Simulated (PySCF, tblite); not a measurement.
# Ge₂H₆S: bond homolysis, part 3 of 3

tblite 0.8.0 and PySCF 2.14.0. Atoms count from 0.

## (19) Geometry optimisation with GFN2-xTB

This step treats Ge2H5S radical, labelled `[GeH2][S][GeH3]` (the label fixes atoms and charge, not where charge and spin sit).

Job settings and geometry (Å):

```
{"job": {"kind": "relax", "xc": "GFN2-xTB", "basis": "xTB"}, "charge": 0, "multiplicity": 2}
Ge     1.696500    -0.230300     0.068500
S      0.010400    -0.353900    -1.434000
Ge    -1.655600     0.198000    -0.072200
H      1.793800     1.232300     0.581000
H      1.417200    -1.186300     1.262200
H     -1.770100    -0.771000     1.104900
H     -2.934200     0.120400    -0.956000
H     -1.462600     1.648600     0.454000
```

The program printed:

```text
step      E/eV     max force
  0    -262.37965    1.070
  1    -262.41473    0.877
  2    -262.48880    0.451
  3    -262.49389    0.276
  4    -262.50194    0.198
  5    -262.50460    0.213
  6    -262.51346    0.162
  7    -262.51496    0.145
  8    -262.51578    0.093
  9    -262.51614    0.076
 10    -262.51656    0.057
 11    -262.51686    0.075
 12    -262.51735    0.081
 13    -262.51816    0.108
 14    -262.51938    0.139
 15    -262.52060    0.109
 16    -262.52151    0.106
 17    -262.52225    0.106
 18    -262.52311    0.102
 19    -262.52421    0.123
 20    -262.52536    0.108
 21    -262.52638    0.082
 22    -262.52729    0.096
 23    -262.52815    0.095
 24    -262.52882    0.077
 25    -262.52915    0.055
 26    -262.52928    0.034
 27    -262.52937    0.032
 28    -262.52951    0.048
 29    -262.52967    0.054
 30    -262.52983    0.043
 31    -262.52991    0.026
 32    -262.52995    0.020
 33    -262.52998    0.028
 34    -262.53003    0.038
 35    -262.53010    0.041
 36    -262.53017    0.030
 37    -262.53020    0.014
 38    -262.53022    0.014
 39    -262.53024    0.019
 40    -262.53029    0.037
 41    -262.53041    0.065
 42    -262.53074    0.107
 43    -262.53154    0.181
 44    -262.53260    0.271
 45    -262.53462    0.247
 46    -262.54045    0.236
 47    -262.53566    0.665
 48    -262.54854    0.496
 49    -262.55349    0.348
 50    -262.57081    0.277
 51    -262.59506    0.567
 52    -262.61269    0.491
 53    -262.62973    0.426
 54    -262.63831    0.262
 55    -262.64262    0.173
 56    -262.64542    0.109
 57    -262.64990    0.157
 58    -262.65653    0.257
 59    -262.66366    0.335
 60    -262.67428    0.270
 61    -262.67864    0.115
 62    -262.67731    0.151
 63    -262.68025    0.102
 64    -262.68081    0.099
 65    -262.68476    0.103
 66    -262.68703    0.096
 67    -262.68984    0.078
 68    -262.69173    0.051
 69    -262.69301    0.039
 70    -262.69339    0.045
 71    -262.69350    0.020
 72    -262.69358    0.020
 73    -262.69360    0.018
 74    -262.69363    0.016
 75    -262.69367    0.017
 76    -262.69373    0.022
 77    -262.69379    0.017
 78    -262.69382    0.022
 79    -262.69384    0.019
 80    -262.69386    0.015
 81    -262.69390    0.015
 82    -262.69394    0.013
 83    -262.69397    0.007
 84    -262.68915    0.268
 85    -262.69209    0.209
 86    -262.69626    0.134
 87    -262.69658    0.101
 88    -262.69698    0.034
 89    -262.69700    0.032
 90    -262.69716    0.008
```

Along the way: (not every step is listed) (the energy doesn't fall at every step)

```
step  energy from step 0 (eV)  largest force (eV/Å)
   0                   0.0000                1.0701
   1                  -0.0351                0.8775
   2                  -0.1091                0.4512
   3                  -0.1142                0.2761
   4                  -0.1223                0.1985
   5                  -0.1249                0.2127
   6                  -0.1338                0.1623
   7                  -0.1353                0.1450
   8                  -0.1361                0.0926
  15                  -0.1409                0.1092
  22                  -0.1476                0.0963
  29                  -0.1500                0.0543
  36                  -0.1505                0.0296
  43                  -0.1519                0.1813
  50                  -0.1912                0.2768
  57                  -0.2702                0.1567
  64                  -0.3012                0.0987
  71                  -0.3138                0.0203
  78                  -0.3142                0.0216
  85                  -0.3124                0.2085
  86                  -0.3166                0.1342
  87                  -0.3169                0.1007
  88                  -0.3173                0.0336
  89                  -0.3173                0.0322
  90                  -0.3175                0.0081
```

Distances of close pairs at the start and the end, largest changes first:

```
  bond  before (Å)  after (Å)  change (Å)
Ge2–H6       1.556      1.496      -0.060
Ge2–H7       1.555      1.502      -0.053
Ge2–H5       1.529      1.502      -0.027
Ge0–H4       1.555      1.581      +0.026
S1–Ge2       2.221      2.204      -0.018
Ge0–H3       1.553      1.568      +0.015
Ge0–S1       2.262      2.252      -0.009
```

The next job starts from the end point, and lists it.

## (20) Vibrational analysis with GFN2-xTB

Job settings and geometry (Å):

```
{"job": {"kind": "ir", "xc": "GFN2-xTB", "basis": "xTB"}, "charge": 0, "multiplicity": 2}
Ge     1.552792    -0.472665     0.379755
S      0.088546     0.159630    -1.210823
Ge    -1.797061     0.067493    -0.074405
H      2.811012     0.238925    -0.228177
H      1.211695     0.538563     1.545959
H     -2.058604    -1.331470     0.406265
H     -2.874370     0.483629    -1.026089
H     -1.772130     0.985781     1.113815
```

The program printed:

```text
mode    cm-1     km/mol
  1      15.1      0.26
  2      73.8      0.10
  3     127.2      3.38
  4     335.3     13.91
  5     384.5     37.34
  6     485.4     28.41
  7     502.7     34.24
  8     511.0     92.94
  9     567.1     52.55
 10     747.6    574.98
 11     808.1     74.87
 12     819.0    267.48
 13     832.6    117.83
 14    1443.8    348.66
 15    1624.9    645.80
 16    1924.2     98.99
 17    2003.0    422.04
 18    2045.2    332.46
ZPE 91.218  H(298)-E 112.317  G(298)-E 3.094 kJ/mol  S 366.34 J/(mol K)
```

The strongest bands and the atoms that carry them (share of the mass-weighted mode):

```
cm⁻¹  km/mol                               atoms
 748   575.0           H6 36 %, H7 31 %, H5 30 %
 819   267.5  H6 41 %, H7 18 %, H5 14 %, H3 13 %
 833   117.8                    H7 44 %, H5 44 %
1444   348.7                    H4 72 %, H3 27 %
1625   645.8                    H3 71 %, H4 27 %
1924    99.0           H5 41 %, H7 41 %, H6 18 %
2003   422.0                    H7 49 %, H5 49 %
2045   332.5                             H6 81 %
```

## (21) Optimising the geometry at PBE0-D3(BJ)/def2-SVP

This step treats Ge2H5S radical, labelled `[GeH2][S][GeH3]` (the label fixes atoms and charge, not where charge and spin sit).

The job, as its differences from that of step 20:

```diff
@@ -1,2 +1,2 @@
-{"job": {"kind": "ir", "xc": "GFN2-xTB", "basis": "xTB"}, "charge": 0, "multiplicity": 2}
+{"job": {"xc": "PBE0", "basis": "def2-SVP", "d3": "d3bj", "grid": 1, "kind": "geom"}, "charge": 0, "multiplicity": 2}
 Ge     1.552792    -0.472665     0.379755
```

The program printed:

```text
step   0  E = -4553.88277509  max force = 0.025699
step   1  E = -4553.88975768  max force = 0.004866
step   2  E = -4553.89009738  max force = 0.001154
step   3  E = -4553.89013683  max force = 0.000396
step   4  E = -4553.89012790  max force = 0.000335
step   5  E = -4553.89013379  max force = 0.000321
step   6  E = -4553.89013297  max force = 0.000298
optimisation converged
```

Wall time 44 s (1 thread of Intel Xeon Platinum 8488C, shared host).

Step by step:

```
step  energy from step 0 (eV)  largest force component (eV/Å)
   0                   0.0000                          1.3215
   1                  -0.1900                          0.2502
   2                  -0.1992                          0.0593
   3                  -0.2003                          0.0204
   4                  -0.2001                          0.0172
   5                  -0.2002                          0.0165
   6                  -0.2002                          0.0153
```

Close pairs (by a distance rule), those that changed most:

```
  bond  before (Å)  after (Å)  change (Å)
Ge2–H6       1.496      1.535      +0.039
Ge2–H7       1.502      1.538      +0.036
Ge2–H5       1.502      1.538      +0.036
S1–Ge2       2.204      2.236      +0.032
Ge0–H4       1.581      1.554      -0.026
Ge0–S1       2.252      2.227      -0.026
Ge0–H3       1.568      1.548      -0.020
```

The final coordinates are the input of the step that follows.

```
                         at the end point                value
  point group (found at 0.08 Å tolerance)                   C1
rotational constants (GHz, main isotopes)  7.919, 1.096, 0.980
                        dipole moment (D)                 1.33
                                     ⟨S²⟩                0.752
```

## (22) Harmonic vibrations (Ge₂H₅S radical): PBE0-D3(BJ)/def2-SVP

Job settings and geometry (Å):

```
{"job": {"xc": "PBE0", "basis": "def2-SVP", "d3": "d3bj", "grid": 2, "kind": "hessian"}, "charge": 0, "multiplicity": 2}
Ge     1.534086    -0.335742     0.330888
S      0.075365     0.287716    -1.231816
Ge    -1.830374     0.082596    -0.081012
H      2.917923     0.086775    -0.220020
H      1.220102     0.412682     1.656473
H     -1.993197    -1.363555     0.417164
H     -2.941242     0.444268    -1.076824
H     -1.820848     1.054949     1.110959
```

The program printed:

```text
coarse grid: 33512 points
cycle   1  E = -4553.8470533012  dE = -1.214e+00  |g| = 3.691e-01  |ddm| = 1.979e+00
cycle   2  E = -4553.8071642916  dE =  3.989e-02  |g| = 4.682e-01  |ddm| = 7.470e-01
cycle   3  E = -4553.8883739578  dE = -8.121e-02  |g| = 4.876e-02  |ddm| = 5.104e-01
cycle   4  E = -4553.8900130781  dE = -1.639e-03  |g| = 1.226e-02  |ddm| = 8.606e-02
cycle   5  E = -4553.8901264333  dE = -1.134e-04  |g| = 2.870e-03  |ddm| = 2.253e-02
cycle   6  E = -4553.8901312577  dE = -4.824e-06  |g| = 1.179e-03  |ddm| = 4.584e-03
final grid: 64688 points
cycle   7  E = -4553.8900901897  dE = -8.147e-07  |g| = 1.232e-03  |ddm| = 3.567e-03
cycle   8  E = -4553.8900898344  dE =  3.554e-07  |g| = 1.567e-03  |ddm| = 3.403e-03
cycle   9  E = -4553.8900910788  dE = -1.244e-06  |g| = 1.547e-04  |ddm| = 1.991e-03
cycle  10  E = -4553.8900910978  dE = -1.901e-08  |g| = 8.357e-05  |ddm| = 2.676e-04
cycle  11  E = -4553.8900911090  dE = -1.125e-08  |g| = 1.949e-05  |ddm| = 3.648e-04
cycle  12  E = -4553.8900911093  dE = -2.465e-10  |g| = 3.874e-06  |ddm| = 2.768e-05
cycle  13  E = -4553.8900911093  dE = -1.819e-11  |g| = 1.802e-06  |ddm| = 1.380e-05
converged SCF energy = -4553.8900911093

mode    cm-1
  1      42.3
  2      90.8
  3     116.7
  4     376.8
  5     415.9
  6     553.1
  7     572.3
  8     605.6
  9     625.5
 10     820.1
 11     841.1
 12     868.0
 13     882.8
 14    2050.5
 15    2109.2
 16    2159.8
 17    2163.3
 18    2183.5
ZPE 104.537  H(298)-E 124.589  G(298)-E 17.945 kJ/mol  S 357.69 J/(mol K)
```

It took 3.6 min on 1 thread of Intel Xeon Platinum 8488C, shared host; peak memory 1.7 GiB.

Zero-point energy 104.54 kJ/mol (xTB gave 91.22).

## (23) Single point (Ge2H5S radical): M06-2X/def2-TZVP

Geometry: PBE0-D3(BJ)/def2-SVP.

The job, as its differences from that of step 22:

```diff
@@ -1,2 +1,2 @@
-{"job": {"xc": "PBE0", "basis": "def2-SVP", "d3": "d3bj", "grid": 2, "kind": "hessian"}, "charge": 0, "multiplicity": 2}
+{"job": {"kind": "sp", "xc": "M06-2X", "basis": "def2-TZVP", "grid": 3}, "charge": 0, "multiplicity": 2}
 Ge     1.534086    -0.335742     0.330888
```

The program printed:

```text
coarse grid: 33512 points
cycle   1  E = -4555.1391237808  dE = -1.233e+00  |g| = 4.323e-01  |ddm| = 1.657e+00
cycle   2  E = -4555.1408605978  dE = -1.737e-03  |g| = 4.608e-01  |ddm| = 5.530e-01
cycle   3  E = -4555.1920800264  dE = -5.122e-02  |g| = 2.687e-02  |ddm| = 2.623e-01
cycle   4  E = -4555.1924823449  dE = -4.023e-04  |g| = 1.628e-02  |ddm| = 5.079e-02
cycle   5  E = -4555.1926458489  dE = -1.635e-04  |g| = 4.566e-03  |ddm| = 2.273e-02
cycle   6  E = -4555.1926662185  dE = -2.037e-05  |g| = 1.168e-03  |ddm| = 9.173e-03
cycle   7  E = -4555.1926687819  dE = -2.563e-06  |g| = 6.425e-04  |ddm| = 3.193e-03
final grid: 109200 points
cycle   8  E = -4555.1925050635  dE = -7.130e-06  |g| = 1.754e-03  |ddm| = 8.664e-03
cycle   9  E = -4555.1925053952  dE = -3.317e-07  |g| = 1.451e-03  |ddm| = 2.706e-03
cycle  10  E = -4555.1925062782  dE = -8.830e-07  |g| = 1.895e-04  |ddm| = 1.372e-03
cycle  11  E = -4555.1925063225  dE = -4.426e-08  |g| = 1.043e-04  |ddm| = 3.874e-04
cycle  12  E = -4555.1925063367  dE = -1.427e-08  |g| = 4.669e-05  |ddm| = 2.093e-04
cycle  13  E = -4555.1925063407  dE = -3.965e-09  |g| = 1.165e-05  |ddm| = 1.562e-04
converged SCF energy = -4555.1925063407
```

It took 18 s on 1 thread of Intel Xeon Platinum 8488C, shared host; peak memory 0.81 GiB.

## (24) Bond homolysis: M06-2X/def2-TZVP

This step combines the energies above: geometries from PBE0-D3(BJ)/def2-SVP, zero-point and thermal terms from PBE0-D3(BJ)/def2-SVP.

Job settings and geometry (Å):

```
{"job": {"kind": "bd", "cap": 8, "geom": {"xc": "PBE0", "basis": "def2-SVP", "d3": "d3bj", "grid": 1}, "hess": 1, "level": {"xc": "M06-2X", "basis": "def2-TZVP", "grid": 3}}, "charge": 0, "multiplicity": 1}
Ge     1.680254    -0.224164     0.073759
S      0.021166    -0.362589    -1.410977
Ge    -1.673093     0.205609    -0.075365
H      2.950261    -0.628140    -0.687678
H      1.796298     1.217658     0.601569
H      1.420458    -1.182444     1.250895
H     -1.759120    -0.769228     1.113670
H     -2.934598     0.114558    -0.945002
H     -1.474003     1.639591     0.448928
```

Output (the driver's rows laid out field by field):

```text
homolysis bond by bond, M06-2X/def2-TZVP // PBE0-D3(BJ)/def2-SVP

row 1
  atoms                   0 1
  elements                Ge S
  length                  2.2307
  fragments               formula GeH3, charge 0, multiplicity 2, smiles [GeH3], kept yes, pieces 1, point_group C3v, largest_spin Ge 0.986; formula GeH3S, charge 0, multiplicity 2, smiles [S][GeH3], kept yes, pieces 1, point_group Cs, largest_spin S 0.99
  electronic              333.06
  zero_kelvin             318.98
  enthalpy                321.7
  free_energy             274.55

row 2
  atoms                   0 3
  elements                Ge H
  length                  1.5349
  fragments               formula Ge2H5S, charge 0, multiplicity 2, smiles [GeH2][S][GeH3], kept yes, pieces 1, point_group C1, largest_spin Ge 0.825; formula H, charge 0, multiplicity 2, smiles [H], kept yes, pieces 1
  electronic              344.41
  zero_kelvin             320.4
  enthalpy                326.12
  free_energy             290.86
```

Run time: 9.3 min. Hardware: 1 thread of Intel Xeon Platinum 8488C, shared host.

Some single points behind these values are not shown above.

Dissociation energies (kJ/mol, gas phase, 298 K for the thermal columns):

```
  bond              fragments  electronic  enthalpy  free energy
Ge0–S1     [GeH3] + [S][GeH3]       333.1     321.7        274.6
Ge0–H3  [GeH2][S][GeH3] + [H]       344.4     326.1        290.9
```

## (25) What came out

What follows sums up all 3 parts.

| quantity | value |
| --- | --- |
| strongest single infrared mode (GFN2-xTB) | 1998 cm⁻¹, 848 km/mol |
| zero-point energy (GFN2-xTB) | 28.2 kcal/mol |
| rotational constants (main isotopes) | 7.45, 1.10, 0.98 GHz |
| bond enthalpy (ΔH), Ge0–S1 (M06-2X/def2-TZVP) | 321.7 kJ/mol |
| bond enthalpy (ΔH), Ge0–H3 (M06-2X/def2-TZVP) | 326.1 kJ/mol |

In words: No mode is imaginary among the 21: a minimum at this level. The strongest single mode, at 1998 cm⁻¹, is spread over several atoms, H4, H5, H6, H8 among them. Unscaled tight-binding wavenumbers are off by several per cent, some by more. Its intensities can rank the bands wrongly. Over 3 steps the energy fell by 0.095 eV; of the close pairs, Ge2–H7 changed most, 1.496 to 1.535 Å (PBE0/def2-SVP). Steps that list no spin-orbit terms leave them out, which matters at and beside the heavy atoms. At M06-2X/def2-TZVP the bond enthalpy (ΔH) runs from 321.7 kJ/mol (Ge0–S1) to 326.1 kJ/mol (Ge0–H3).
